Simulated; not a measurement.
# NaTeP: one candidate structure

Where does NaTeP go from the start given, KLiTe type (P4/nmm, No. 129)?

Computed with an electronic-structure code (DFT PBE, scalar-relativistic, plane waves, PAW, unless a step's input says otherwise).

1 further run of the same task is left out (it didn't finish).

## 1. Starting point

It takes space group P4/nmm (No. 129, tetragonal). The conventional cell has a = 4.517 Å, b = 4.517 Å, c = 7.204 Å, α = 90.00°, β = 90.00°, γ = 90.00°. Na (site symmetry 4mm) has 4 Te at 3.28 Å and 5 P at 3.32 to 3.35 Å in its first shell of neighbours. Te (site symmetry -4m2) is surrounded by 4 P at 2.70 Å and 4 Te at 3.19 Å and 4 Na at 3.28 Å. Around P (site symmetry 4mm) lie 4 Te at 2.70 Å and 5 Na at 3.32 to 3.35 Å.

Structure file:

```
CELL_PARAMETERS angstrom
4.51704 0.00000 0.00000
0.00000 4.51704 0.00000
0.00000 0.00000 7.20355
ATOMIC_POSITIONS crystal
Na 0.50000 0.00000 0.67000
Na 0.00000 0.50000 0.33000
Te 0.00000 0.00000 0.00000
Te 0.50000 0.50000 0.00000
P 0.50000 0.00000 0.20560
P 0.00000 0.50000 0.79440
```

## 2. Quick check of gap, pressure and forces

Input file input.yaml:

```yaml
crystal:
  lattice:
    - [4.5170400023, 0.0, 0.0]
    - [0.0, 4.5170400023, 0.0]
    - [0.0, 0.0, 7.2035539776]
  atoms:
    - { symbol: Na, position: [0.5, 0.0, 0.67] }
    - { symbol: Na, position: [0.0, 0.5, 0.33] }
    - { symbol: Te, position: [0.0, 0.0, 0.0] }
    - { symbol: Te, position: [0.5, 0.5, 0.0] }
    - { symbol: P, position: [0.5, 0.0, 0.2056] }
    - { symbol: P, position: [0.0, 0.5, 0.7944] }
basis:
  ecutwfc: 420
kpoints:
  mp_grid: { grid: [4, 4, 4] }
hamiltonian:
  xc: pbe
scf:
  occupations: { method: gaussian, width: 0.1 }
  lower_state_search: "off"
output:
  forces: true
  stress: true
  eigenvalues: true
```

Run with:

```sh
> dft run input.yaml --threads 1 --pin off --max-ram 2560MiB --backend cpu --events-out ev --progress --plain --runs-dir out
```

What it wrote (excerpt; [...] marks lines left out):

```text
[...]
SCF converged after 7 iterations
Free energy (F): -18441.432896 eV
[...]
E sigma→0 (E₀):  -18441.420928 eV
Entropy (-TS):   -0.023936 eV (-3.989 meV/atom)
Fermi energy:    7.995385 eV
[...]
--- Forces (eV/Å), atoms counted from 1 ---
  atom   1  Na     0.00000000     0.00000000    -0.50812132
  atom   2  Na     0.00000000     0.00000000     0.50812132
  atom   3  Te     0.00000000     0.00000000    -0.00000000
  atom   4  Te     0.00000000     0.00000000     0.00000000
  atom   5  P      0.00000000     0.00000000     0.20276673
  atom   6  P      0.00000000     0.00000000    -0.20276673
[...]
--- Stress (GPa, compression-positive) ---
       13.490543       0.000000       0.000000
        0.000000      13.490543       0.000000
        0.000000       0.000000       1.175937
  P = ⅓ Tr σ = 9.3857 GPa (93.857 kbar)
--- Band table (eV; the first three rows and the last of 18) ---
[...]
```

Run time: 7.1 s. Hardware: 1 thread of Arm Neoverse V1, shared host; peak memory 0.39 GiB.

Read-out: pressure 9.4 GPa, largest force 0.51 eV/Å, gap on this mesh none (metal). Stress or forces are large, so a loose relaxation on a coarse mesh comes first.

## 3. Coarse relaxation

Edit input.yaml of step 2 so:

```diff
@@ -25 +25,6 @@
   eigenvalues: true
+relax:
+  adjacent_minimum: "off"
+  f_tol: 0.04
+  max_steps: 70
+  cell: { stress_tol: 0.4 }
```

Run with:

```sh
> dft run input.yaml --threads 1 --pin off --max-ram 2560MiB --backend cpu --events-out ev --progress --plain --runs-dir out
```

What it wrote:

```text
Warning: RAYON_NUM_THREADS=1 ignored (pool sized by the plan → 1); use --threads N
Engine: dft, aarch64-unknown-linux-gnu
Pseudopotentials: kind: paw
Pseudopotential: Na, paw, valence charge 9, recommended cutoff 420 eV (normal), Na.paw
Pseudopotential: Te, paw, valence charge 16, recommended cutoff 420 eV (normal), Te.paw
Pseudopotential: P, paw, valence charge 5, recommended cutoff 420 eV (normal), P.paw
Functional definition: PBE
  parameter kappa = 0.804
  parameter beta = 0.06672455060314922
  exchange = pbe_x(kappa = kappa, mu = beta*pi^2/3)
  correlation = pbe_c(beta = beta)
Crystal: 6 atoms, lattice volume = 146.979 Å³
Basis set: ecut = 420 eV, 2897 PW (Γ), exchange–correlation on 64×64×100 points (8 copies of the dense FFT grid, shifted against one another)
Bands: 36, of which v1, the nominal top of the filled ones, is band 30 counted from 1 (29 counted from 0)
Symmetry: 16 space group operations
Space group: P4/nmm (ITA 129), of the structure as read, at distance tolerance 5.3e-5 Å
k-points: 18 of 64
Non-local potential: Na, projectors of the file, l = 0: 3, l = 1: 2, l = 2: 1
Non-local potential: Te, projectors of the file, l = 0: 2, l = 1: 2, l = 2: 2, l = 3: 2
Non-local potential: P, projectors of the file, l = 0: 2, l = 1: 2, l = 2: 2
PAW form: soft (Blöchl's): semilocal exchange-correlation on the pseudo side does not see the compensation charge
PAW one-centre angular grid: Na, 110 points (default); XC on 64 Gauss nodes
PAW one-centre angular grid: Te, 590 points (default); XC on 64 Gauss nodes
PAW one-centre angular grid: P, 110 points (default); XC on 64 Gauss nodes
Initial density: superposition of atomic densities (neutral atoms: chi_scale 0, normalization atom), corrected by the library's trained network
Initial wavefunctions: pseudopotential atomic-orbital guess
Functional: x = pbe(κ = 0.804, μ = 0.2195149727645171), c = pbe(β = 0.06672455060314922)
SCF iter   1: F=—  HF=-18441.453513 eV  |F-HF|=—  |Δ(HF+E_count)|=         —  Δρ=5.61e-3  dr2=5.92e-2  ethr=1.77e-3  ⟨swp⟩=10.0  Hψ=3106  notcnv=0
preconditioner: auto → LDOS  [insulator: Δε(μ)=0.186 eV  Ē_g=7.894 eV  σ=0.100 eV  W_gap=0.53  n_scr=36 (ndim 8)  ℏωp=15.0 eV  f_vac=0.082  D(μ)=4.93/eV (n_scr^D=36)  ε∞_Penn≈4.6  β→1.0]
SCF iter   2: F=—  HF=-18441.439835 eV  |F-HF|=—  |Δ(HF+E_count)|=   1.37e-2  Δρ=3.25e-3  dr2=3.09e-2  ethr=9.86e-5  ⟨swp⟩=2.2  Hψ=1083  notcnv=0  defer=10
SCF iter   3: F=—  HF=-18441.433097 eV  |F-HF|=—  |Δ(HF+E_count)|=   6.74e-3  Δρ=6.64e-4  dr2=1.68e-3  ethr=5.16e-5  ⟨swp⟩=2.0  Hψ=812  notcnv=0  defer=10
SCF iter   4: F=—  HF=-18441.433025 eV  |F-HF|=—  |Δ(HF+E_count)|=   7.21e-5  Δρ=1.95e-4  dr2=2.51e-4  ethr=2.80e-6  ⟨swp⟩=2.1  Hψ=836  notcnv=0  defer=10
SCF iter   5: F=—  HF=-18441.433002 eV  |F-HF|=—  |Δ(HF+E_count)|=   2.35e-5  Δρ=4.32e-5  dr2=1.14e-5  ethr=4.18e-7  ⟨swp⟩=2.1  Hψ=790  notcnv=0  defer=10
SCF iter   6: F=—  HF=-18441.432896 eV  |F-HF|=—  |Δ(HF+E_count)|=   1.06e-4  Δρ=1.34e-5  dr2=2.42e-7  ethr=1.89e-8  ⟨swp⟩=2.3  Hψ=949  notcnv=0  defer=8
SCF iter   7: F=-18441.432896 eV  HF=-18441.432896 eV  |F-HF|=8.13e-9  |Δ(HF+E_count)|=   2.91e-7  Δρ=4.34e-6  dr2=1.99e-8  ethr=1.67e-10  ⟨swp⟩=9.4  Hψ=2865  notcnv=0
SCF 1 converged in 7 iterations: F = -18441.432896 eV  dr2 = 1.99e-8
relax step   1: F+E_penalty+E_count = -18441.43289644 eV  Δ(F+E_penalty+E_count) = +0.000e0 eV  max|allowed force component| = 5.081e-1 eV/Å  Δτ_max = 0.0000 Å  P = +9.386 GPa  Ω = 146.979 Å³  (7 SCF iters, dr2 threshold 1.00e-7 eV, accepted)
Crystal: 6 atoms, lattice volume = 160.844 Å³
Basis set: ecut = 420 eV, 3135 PW (Γ), exchange–correlation on 64×64×100 points (8 copies of the dense FFT grid, shifted against one another)
Initial density: handed on by an earlier stage of this run
Initial wavefunctions: those handed on with the density
iter 1 solved again at ethr=1.41e-4 eV; its pass at ethr=3.10e-3 eV (dr2=8.47e-2 eV) is discarded
SCF iter   1: F=—  HF=-18442.380111 eV  |F-HF|=—  |Δ(HF+E_count)|=         —  Δρ=4.24e-3  dr2=8.60e-2  ethr=1.41e-4  ⟨swp⟩=1.6  Hψ=3835  notcnv=0
preconditioner: auto → LDOS  [metal: Δε(μ)=0.060 eV  Ē_g=7.553 eV  σ=0.100 eV  W_gap=0.32  n_scr=36 (ndim 8)  ℏωp=14.3 eV  f_vac=0.071  D(μ)=2.98/eV (n_scr^D=16)  β→1.0]
SCF iter   2: F=—  HF=-18442.357252 eV  |F-HF|=—  |Δ(HF+E_count)|=   2.29e-2  Δρ=1.71e-3  dr2=3.36e-3  ethr=1.41e-4  ⟨swp⟩=2.1  Hψ=1081  notcnv=0
SCF iter   3: F=—  HF=-18442.356702 eV  |F-HF|=—  |Δ(HF+E_count)|=   5.50e-4  Δρ=7.74e-4  dr2=1.04e-3  ethr=5.61e-6  ⟨swp⟩=2.7  Hψ=1225  notcnv=0
SCF iter   4: F=—  HF=-18442.356350 eV  |F-HF|=—  |Δ(HF+E_count)|=   3.52e-4  Δρ=2.11e-4  dr2=1.24e-4  ethr=1.74e-6  ⟨swp⟩=2.0  Hψ=1184  notcnv=0
SCF iter   5: F=—  HF=-18442.356294 eV  |F-HF|=—  |Δ(HF+E_count)|=   5.56e-5  Δρ=4.81e-5  dr2=9.46e-6  ethr=2.06e-7  ⟨swp⟩=2.0  Hψ=973  notcnv=0
SCF iter   6: F=-18442.356292 eV  HF=-18442.356292 eV  |F-HF|=8.84e-8  |Δ(HF+E_count)|=   1.75e-6  Δρ=1.30e-5  dr2=2.80e-7  ethr=1.00e-9  ⟨swp⟩=5.9  Hψ=3020  notcnv=0
SCF 2 converged in 6 iterations: F = -18442.356292 eV  dr2 = 2.80e-7
relax step   2: F+E_penalty+E_count = -18442.35629224 eV  Δ(F+E_penalty+E_count) = -9.234e-1 eV  max|allowed force component| = 3.687e-1 eV/Å  Δτ_max = 0.0343 Å  P = +3.561 GPa  Ω = 160.844 Å³  energy of the carried Pulay correction = -1.774e-3 eV  (6 SCF iters, dr2 threshold 6.00e-7 eV, accepted)
Crystal: 6 atoms, lattice volume = 170.277 Å³
Basis set: ecut = 420 eV, 3355 PW (Γ), exchange–correlation on 64×64×100 points (8 copies of the dense FFT grid, shifted against one another)
iter 1 solved again at ethr=2.14e-4 eV; its pass at ethr=3.10e-3 eV (dr2=1.28e-1 eV) is discarded
SCF iter   1: F=—  HF=-18443.022328 eV  |F-HF|=—  |Δ(HF+E_count)|=         —  Δρ=6.60e-3  dr2=1.29e-1  ethr=2.14e-4  ⟨swp⟩=1.3  Hψ=3787  notcnv=0
preconditioner: auto → LDOS  [metal: Δε(μ)=0.076 eV  Ē_g=7.452 eV  σ=0.100 eV  W_gap=0.37  n_scr=36 (ndim 8)  ℏωp=13.9 eV  f_vac=0.087  D(μ)=4.19/eV (n_scr^D=28)  β→1.0]
SCF iter   2: F=—  HF=-18442.989867 eV  |F-HF|=—  |Δ(HF+E_count)|=   3.25e-2  Δρ=1.65e-3  dr2=4.66e-3  ethr=2.14e-4  ⟨swp⟩=2.2  Hψ=918  notcnv=0
SCF iter   3: F=—  HF=-18442.989904 eV  |F-HF|=—  |Δ(HF+E_count)|=   3.68e-5  Δρ=7.44e-4  dr2=1.33e-3  ethr=7.77e-6  ⟨swp⟩=2.1  Hψ=1190  notcnv=0
SCF iter   4: F=—  HF=-18442.989590 eV  |F-HF|=—  |Δ(HF+E_count)|=   3.14e-4  Δρ=2.30e-4  dr2=6.73e-5  ethr=2.22e-6  ⟨swp⟩=2.0  Hψ=1188  notcnv=0
SCF iter   5: F=—  HF=-18442.989757 eV  |F-HF|=—  |Δ(HF+E_count)|=   1.67e-4  Δρ=3.30e-5  dr2=2.38e-6  ethr=1.12e-7  ⟨swp⟩=2.1  Hψ=1196  notcnv=0
SCF iter   6: F=-18442.989758 eV  HF=-18442.989758 eV  |F-HF|=2.43e-8  |Δ(HF+E_count)|=   1.52e-6  Δρ=1.06e-5  dr2=2.40e-7  ethr=1.00e-9  ⟨swp⟩=8.1  Hψ=2772  notcnv=0
the search or the solves at the SCF's close seem to have found levels that the self-consistency loop had missed (the run counts 1). By its estimate they hold under 1e-12 electrons; where the run keeps them, the occupations were computed again with them
SCF 3 converged in 6 iterations: F = -18442.989758 eV  dr2 = 2.40e-7
relax step   3: F+E_penalty+E_count = -18442.98975834 eV  Δ(F+E_penalty+E_count) = -6.335e-1 eV  max|allowed force component| = 4.501e-1 eV/Å  Δτ_max = 0.1037 Å  P = +1.673 GPa  Ω = 170.277 Å³  energy of the carried Pulay correction = -2.892e-3 eV  (6 SCF iters, dr2 threshold 6.00e-7 eV, accepted)
[... from here on, the SCF cycles and remarks between the steps are left out ...]
relax step   4: F+E_penalty+E_count = -18443.63286498 eV  Δ(F+E_penalty+E_count) = -6.431e-1 eV  max|allowed force component| = 6.035e-1 eV/Å  Δτ_max = 0.1358 Å  P = +0.250 GPa  Ω = 176.348 Å³  energy of the carried Pulay correction = -3.578e-3 eV  (6 SCF iters, dr2 threshold 6.00e-7 eV, accepted)
relax step   5: F+E_penalty+E_count = -18444.19144320 eV  Δ(F+E_penalty+E_count) = -5.586e-1 eV  max|allowed force component| = 6.342e-1 eV/Å  Δτ_max = 0.1462 Å  P = -0.548 GPa  Ω = 176.548 Å³  energy of the carried Pulay correction = -3.600e-3 eV  (6 SCF iters, dr2 threshold 6.00e-7 eV, accepted)
relax step   6: F+E_penalty+E_count = -18444.52213226 eV  Δ(F+E_penalty+E_count) = -3.307e-1 eV  max|allowed force component| = 1.866e-1 eV/Å  Δτ_max = 0.1322 Å  P = -0.313 GPa  Ω = 171.959 Å³  energy of the carried Pulay correction = -3.085e-3 eV  (7 SCF iters, dr2 threshold 6.00e-7 eV, accepted)
relax step   7: F+E_penalty+E_count = -18444.59408293 eV  Δ(F+E_penalty+E_count) = -7.195e-2 eV  max|allowed force component| = 2.779e-1 eV/Å  Δτ_max = 0.1014 Å  P = +0.208 GPa  Ω = 164.180 Å³  energy of the carried Pulay correction = -2.177e-3 eV  (6 SCF iters, dr2 threshold 6.00e-7 eV, accepted)
relax step   8: F+E_penalty+E_count = -18444.62696945 eV  Δ(F+E_penalty+E_count) = -3.289e-2 eV  max|allowed force component| = 2.799e-1 eV/Å  Δτ_max = 0.1396 Å  P = +0.495 GPa  Ω = 164.739 Å³  energy of the carried Pulay correction = -2.244e-3 eV  (6 SCF iters, dr2 threshold 6.00e-7 eV, accepted)
relax step   9: F+E_penalty+E_count = -18444.63682396 eV  Δ(F+E_penalty+E_count) = -9.855e-3 eV  max|allowed force component| = 2.706e-1 eV/Å  Δτ_max = 0.1327 Å  P = +0.091 GPa  Ω = 166.432 Å³  energy of the carried Pulay correction = -2.444e-3 eV  (5 SCF iters, dr2 threshold 6.00e-7 eV, accepted)
relax step  10: F+E_penalty+E_count = -18444.65215062 eV  Δ(F+E_penalty+E_count) = -1.533e-2 eV  max|allowed force component| = 3.438e-2 eV/Å  Δτ_max = 0.0758 Å  P = -0.251 GPa  Ω = 166.219 Å³  energy of the carried Pulay correction = -2.419e-3 eV  (5 SCF iters, dr2 threshold 6.00e-7 eV, accepted)
relax step  11: F+E_penalty+E_count = -18444.79282859 eV  Δ(F+E_penalty+E_count) = -1.407e-1 eV  max|allowed force component| = 3.400e-2 eV/Å  Δτ_max = 0.0000 Å  P = +1.027 GPa  Ω = 166.219 Å³  stress off target by 1.59e0 GPa  SCF on the basis re-selected at this cell (its energy is not comparable with the rows above)  (7 SCF iters)
relax step  12: F+E_penalty+E_count = -18444.81390176 eV  Δ(F+E_penalty+E_count) = -2.107e-2 eV  max|allowed force component| = 1.264e-2 eV/Å  Δτ_max = 0.0456 Å  P = +0.039 GPa  Ω = 169.881 Å³  energy of the carried Pulay correction = -4.383e-4 eV  (5 SCF iters, dr2 threshold 6.00e-7 eV, accepted)
iter 1 solved again at ethr=1.59e-7 eV; its pass at ethr=3.10e-3 eV (dr2=9.56e-5 eV) is discarded
SCF iter   1: F=—  HF=-18444.808325 eV  |F-HF|=—  |Δ(HF+E_count)|=         —  Δρ=2.80e-4  dr2=7.40e-6  ethr=1.59e-7  ⟨swp⟩=4.1  Hψ=4637  notcnv=0
preconditioner: auto → LDOS  [metal: Δε(μ)=0.049 eV  Ē_g=7.713 eV  σ=0.100 eV  W_gap=0.26  n_scr=32 (ndim 8)  ℏωp=14.0 eV  f_vac=0.147  D(μ)=1.49/eV (n_scr^D=6)  β→1.0]
SCF iter   2: F=—  HF=-18444.814299 eV  |F-HF|=—  |Δ(HF+E_count)|=   5.97e-3  Δρ=3.29e-5  dr2=8.21e-6  ethr=1.23e-8  ⟨swp⟩=2.2  Hψ=1203  notcnv=0
SCF iter   3: F=—  HF=-18444.814292 eV  |F-HF|=—  |Δ(HF+E_count)|=   6.97e-6  Δρ=1.11e-5  dr2=6.33e-7  ethr=1.23e-8  ⟨swp⟩=2.0  Hψ=830  notcnv=0
SCF iter   4: F=—  HF=-18444.814296 eV  |F-HF|=—  |Δ(HF+E_count)|=   4.35e-6  Δρ=4.43e-6  dr2=1.32e-7  ethr=1.05e-9  ⟨swp⟩=2.0  Hψ=833  notcnv=0
SCF iter   5: F=—  HF=-18444.814296 eV  |F-HF|=—  |Δ(HF+E_count)|=   4.60e-9  Δρ=1.20e-6  dr2=4.66e-9  ethr=2.20e-10  ⟨swp⟩=2.1  Hψ=870  notcnv=0
SCF iter   6: F=-18444.814296 eV  HF=-18444.814296 eV  |F-HF|=8.00e-11  |Δ(HF+E_count)|=  4.29e-10  Δρ=1.56e-7  dr2=4.24e-11  ethr=6.40e-12  ⟨swp⟩=7.2  Hψ=2706  notcnv=0
SCF 13 converged in 6 iterations: F = -18444.814296 eV  dr2 = 4.24e-11
relax step  13: F+E_penalty+E_count = -18444.81429629 eV  Δ(F+E_penalty+E_count) = -3.945e-4 eV  max|allowed force component| = 1.272e-2 eV/Å  Δτ_max = 0.0000 Å  P = +0.036 GPa  Ω = 169.881 Å³  stress off target by 1.56e-1 GPa  SCF on the basis re-selected at this cell (its energy is not comparable with the rows above)  (6 SCF iters)
basis re-selected at this cell: Δ(F+E_penalty+E_count) = -3.945e-4 eV, ΔP = -0.004 GPa vs the last step (what re-selecting the basis moved, of the pressure what is left beyond the Pulay correction that the steps carried, after the strain that the cell walked since its last selection, with what the two solves' SCF thresholds leave and, on support functions, any second-order correction that the steps lacked; it is no measure of the basis error at this ecutwfc). This SCF's stress stands 1.56e-1 GPa from its target on what of the cell is left free (relax.cell.stress_tol is 4.00e-1 GPa) and its largest allowed force component is 1.27e-2 eV/Å (relax.f_tol is 4.00e-2 eV/Å): within both
SCF converged after 6 iterations
Free energy (F): -18444.814296 eV
Harris-Foulkes:  -18444.814296 eV  (|F-HF|=8.00e-11)
Internal energy: -18444.806823 eV  (E = F + TS)
E sigma→0 (E₀):  -18444.810559 eV
Entropy (-TS):   -0.007474 eV (-1.246 meV/atom)
Fermi energy:    5.960877 eV
--- Per-component energies (eV) ---
  E_band       = -1018.539906
  E_kinetic    = 739.353113
  E_local      = -5979.965119  (includes V_loc(G=0)·N_el)
  E_nonlocal   = -322.453913
  E_hartree    = 2913.662409
  E_xc         = -448.074932
  E_vxc        = -428.132602  (∫ρ·V_xc dr)
  E_paw        = -10989.622807  (= ΣΔE_a)
  E_vpaw       = -854.665617  (= ΣTr[D̂ρ^β])
  E_aug_tail   = -0.000430  (compensation charges beyond the density's cutoff)
  E_ewald      = -4357.705143
  E_smearing   = -0.007474  (= −TS)
  E_closure    = -0.000000  (closes the sum)
  Σ components = -18444.814296   (vs F -18444.814296, Δ=0.00e0)
--- Forces (eV/Å), atoms counted from 1 ---
  atom   1  Na     0.00000000     0.00000000     0.01272178
  atom   2  Na     0.00000000     0.00000000    -0.01272178
  atom   3  Te     0.00000000     0.00000000     0.00000000
  atom   4  Te     0.00000000     0.00000000     0.00000000
  atom   5  P      0.00000000     0.00000000     0.00724754
  atom   6  P      0.00000000     0.00000000    -0.00724754
  max |Σ_I F_I| component: 0.00e0 eV/Å
--- Stress (GPa, compression-positive) ---
        0.131228       0.000000       0.000000
        0.000000       0.131228       0.000000
        0.000000       0.000000      -0.155833
  P = ⅓ Tr σ = 0.0355 GPa (0.355 kbar)
--- Band table (eV; the first three rows and the last of 18) ---
  k-point 0: bands = ["-46.7146", "-46.7143", "-31.2644", "-31.2563", "-31.2559", "-31.2526", "-31.1248", "-31.1248", "-31.1236", "-31.1236", "-31.0788", "-31.0754", "-18.6634", "-18.6634", "-18.6579", "-18.6579", "-18.5834", "-18.5834", "-7.2790", "-4.7524", "-3.6787", "-0.9873", "0.1539", "0.1539", "2.2925", "2.5496", "2.5496", "4.2465", "4.4869", "6.3134", "7.0363", "8.2394", "8.2394", "9.0466", "10.1272", "10.1272"]
  k-point 1: bands = ["-46.7146", "-46.7143", "-31.2644", "-31.2562", "-31.2559", "-31.2526", "-31.1248", "-31.1248", "-31.1236", "-31.1236", "-31.0788", "-31.0754", "-18.6634", "-18.6634", "-18.6579", "-18.6579", "-18.5843", "-18.5837", "-7.2571", "-4.7430", "-3.6697", "-0.9810", "0.1719", "0.1719", "1.8718", "2.5502", "2.5502", "4.2782", "4.4133", "6.3178", "7.7530", "7.7897", "7.7897", "9.1361", "10.1738", "10.1738"]
  k-point 2: bands = ["-46.7146", "-46.7143", "-31.2644", "-31.2562", "-31.2559", "-31.2526", "-31.1249", "-31.1249", "-31.1236", "-31.1236", "-31.0788", "-31.0753", "-18.6633", "-18.6633", "-18.6579", "-18.6579", "-18.5850", "-18.5841", "-7.2349", "-4.7335", "-3.6616", "-0.9735", "0.1902", "0.1902", "1.5665", "2.5504", "2.5504", "4.0927", "4.3914", "6.3290", "7.4710", "7.4710", "9.2366", "9.3231", "10.0846", "10.0846"]
  k-point 17: bands = ["-46.7144", "-46.7144", "-31.2602", "-31.2602", "-31.2542", "-31.2542", "-31.1250", "-31.1250", "-31.1235", "-31.1235", "-31.0770", "-31.0770", "-18.6641", "-18.6641", "-18.6575", "-18.6575", "-18.5844", "-18.5844", "-5.5793", "-5.5793", "-4.4917", "-4.4917", "2.6402", "2.6402", "2.9056", "2.9056", "4.9604", "4.9604", "5.7312", "5.7312", "5.9867", "5.9867", "6.2416", "6.2416", "10.1419", "10.1419"]
--- Relaxed structure (11 steps of the walk, 11 accepted, 2 SCFs on fresh bases) ---
  F+E_penalty+E_count = -18444.81429629 eV   max|allowed force component| = 1.272e-2 eV/Å   (the final SCF, on the basis selected at the relaxed cell)
  cell:  # Å, volume = 169.8807 Å³
    - [5.520536764439378, 1.648451571628903e-33, 0.0]
    - [1.0055554586936308e-32, 5.520536764439378, 0.0]
    - [0.0, 0.0, 5.574186364669885]
  atoms:
    - { symbol: Na, position: [0.5, 2.721716783012786e-35, 0.6055685710036601] }
    - { symbol: Na, position: [3.039551124323136e-36, 0.5, 0.39443142899634] }
    - { symbol: Te, position: [-1.4635646852049897e-34, -4.677300131949563e-36, -9.632597916923018e-19] }
    - { symbol: Te, position: [0.5, 0.5, -9.63259791692302e-19] }
    - { symbol: P, position: [0.5, 1.439276034668159e-35, 0.10481908741293032] }
    - { symbol: P, position: [3.4005498674449915e-34, 0.5, 0.8951809125870694] }
```

Wall time 1.7 min (1 thread of Arm Neoverse V1, shared host); peak memory 0.44 GiB.

Relaxation path:

```
step  E - E(step 1) (eV/cell)  largest force component (eV/Å)  pressure (GPa)  volume (Å³)
   1                   0.0000                          0.5081            9.39       146.98
   2                  -0.9234                          0.3687            3.56       160.84
   3                  -1.5569                          0.4501            1.67       170.28
   4                  -2.2000                          0.6035            0.25       176.35
   5                  -2.7585                          0.6342           -0.55       176.55
   6                  -3.0892                          0.1866           -0.31       171.96
   7                  -3.1612                          0.2779            0.21       164.18
   8                  -3.1941                          0.2799            0.49       164.74
   9                  -3.2039                          0.2706            0.09       166.43
  10                  -3.2193                          0.0344           -0.25       166.22
  11                  -3.3599                          0.0340            1.03       166.22
  12                  -3.3810                          0.0126            0.04       169.88
  13                  -3.3814                          0.0127            0.04       169.88
```

Step 1 is the start. Steps 11, 13 each repeat the geometry before them on a plane-wave basis chosen anew, so the energy can jump there without any move.

|  | before | after | change |
| --- | --- | --- | --- |
| a (Å) | 4.517 | 5.521 | +22.2 % |
| b (Å) | 4.517 | 5.521 | +22.2 % |
| c (Å) | 7.204 | 5.574 | -22.6 % |
| volume (Å³/atom) | 24.50 | 28.31 | +15.6 % |
| shortest distance (Å) | 2.701 | 2.783 | +3.0 % |
| space group (0.01 Å) | P4/nmm | P4/nmm | same |

The run keeps the 16 symmetry operations of the start, so it could not have lowered the symmetry.

(Continued in part 2 of 2.)
